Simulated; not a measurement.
# CsCaF3: the cost of one run

Program: an electronic-structure code. Level of theory: DFT PBE, scalar-relativistic, plane waves, PAW. These are calculated values, not measurements.

## 1. The structure to begin with

Symmetry: P4/mmm, No. 123, tetragonal system. The conventional cell has a = 4.404 Å, b = 4.404 Å, c = 4.424 Å, α = 90.00°, β = 90.00°, γ = 90.00°. Cs (site symmetry 4/mmm) is surrounded by 12 F at 3.11 to 3.12 Å. Ca (site symmetry 4/mmm) is surrounded by 6 F at 2.20 to 2.21 Å. F (site symmetry 4/mmm) is surrounded by 2 Ca at 2.21 Å and 4 Cs at 3.11 Å. F (site symmetry mmm) has 2 Ca at 2.20 Å and 4 Cs at 3.12 Å as nearest neighbours.

Coordinates:

```
Cs Ca F
1.0
     4.40389    0.00000    0.00000
     0.00000    4.40389    0.00000
     0.00000    0.00000    4.42392
Cs Ca F
1 1 3
Direct
  0.00000 0.00000 0.00000
  0.50000 0.50000 0.50000
  0.50000 0.50000 0.00000
  0.50000 0.00000 0.50000
  0.00000 0.50000 0.50000
```

(A quick probe on a coarse mesh, which set the mesh and smearing, is not shown.)

## 3. Coarse relaxation

File input.yaml:

```yaml
crystal:
  lattice:
    - [4.4038856998, 0.0, 0.0]
    - [0.0, 4.4038856998, 0.0]
    - [0.0, 0.0, 4.4239243817]
  atoms:
    - { symbol: Cs, position: [0.0, 0.0, 0.0] }
    - { symbol: Ca, position: [0.5, 0.5, 0.5] }
    - { symbol: F, position: [0.5, 0.5, 0.0] }
    - { symbol: F, position: [0.5, 0.0, 0.5] }
    - { symbol: F, position: [0.0, 0.5, 0.5] }
basis:
  ecutwfc: 420
kpoints:
  mp_grid: { grid: [4, 4, 4] }
hamiltonian:
  xc: pbe
scf:
  occupations: { method: gaussian, width: 0.1 }
  lower_state_search: "off"
output:
  forces: true
  stress: true
  eigenvalues: true
relax:
  adjacent_minimum: "off"
  f_tol: 0.04
  max_steps: 70
  cell: { stress_tol: 0.4 }
```

Run with:

```
dft run input.yaml --threads 1 --pin off --max-ram 2560MiB --backend cpu --events-out ev --progress --plain --runs-dir out
```

Q: Estimate wall time and peak memory on 1 thread of Arm Neoverse V1, shared host.

About 14 s, with a peak of 0.37 GiB.
